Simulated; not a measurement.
# ScAl3: the cost of one run

Method: DFT PBE, scalar-relativistic, plane waves, PAW.

## (1) The structure to begin with

The structure is cubic, space group Pm-3m (No. 221). Conventional cell: a = 3.789 Å, b = 3.789 Å, c = 3.789 Å, α = 90.00°, β = 90.00°, γ = 90.00°. Sc (site symmetry m-3m) is surrounded by 12 Al at 2.68 Å. Al (site symmetry 4/mmm) has 4 Sc at 2.68 Å and 8 Al at 2.68 Å as nearest neighbours.

Coordinates:

```xyz
4
Lattice="3.7892 0.0000 0.0000 0.0000 3.7892 0.0000 0.0000 0.0000 3.7892" Properties=species:S:1:pos:R:3 pbc="T T T"
Sc    0.0000    0.0000    0.0000
Al    0.0000    1.8946    1.8946
Al    1.8946    0.0000    1.8946
Al    1.8946    1.8946    0.0000
```

Recipe of the guess: species swapped into a database cell of TbTl3 (Pm-3m, No. 221), with Sc on the Tb sites and Al on the Tl sites. The dimensions are guesses.

## (2) The guess as it stands, on a coarse mesh

The input, input.yaml:

```yaml
crystal:
  lattice:
    - [3.78915352, 0.0, 0.0]
    - [0.0, 3.78915352, 0.0]
    - [0.0, 0.0, 3.78915352]
  atoms:
    - { symbol: Sc, position: [0.0, 0.0, 0.0] }
    - { symbol: Al, position: [0.0, 0.5, 0.5] }
    - { symbol: Al, position: [0.5, 0.0, 0.5] }
    - { symbol: Al, position: [0.5, 0.5, 0.0] }
basis:
  ecutwfc: 420
kpoints:
  mp_grid: { grid: [4, 4, 4] }
hamiltonian:
  xc: pbe
scf:
  occupations: { method: gaussian, width: 0.1 }
  lower_state_search: "off"
output:
  forces: true
  stress: true
  eigenvalues: true
```

Launch:

```sh
> dft run input.yaml --threads 1 --pin off --max-ram 2560MiB --backend cpu --events-out ev --progress --plain --runs-dir out
```

Q: Estimate wall time and peak memory on 1 thread of Intel Xeon Platinum 8259CL at 2.50GHz (Skylake/Cascade Lake), shared host.

About 1.2 s, with a peak of 0.34 GiB.
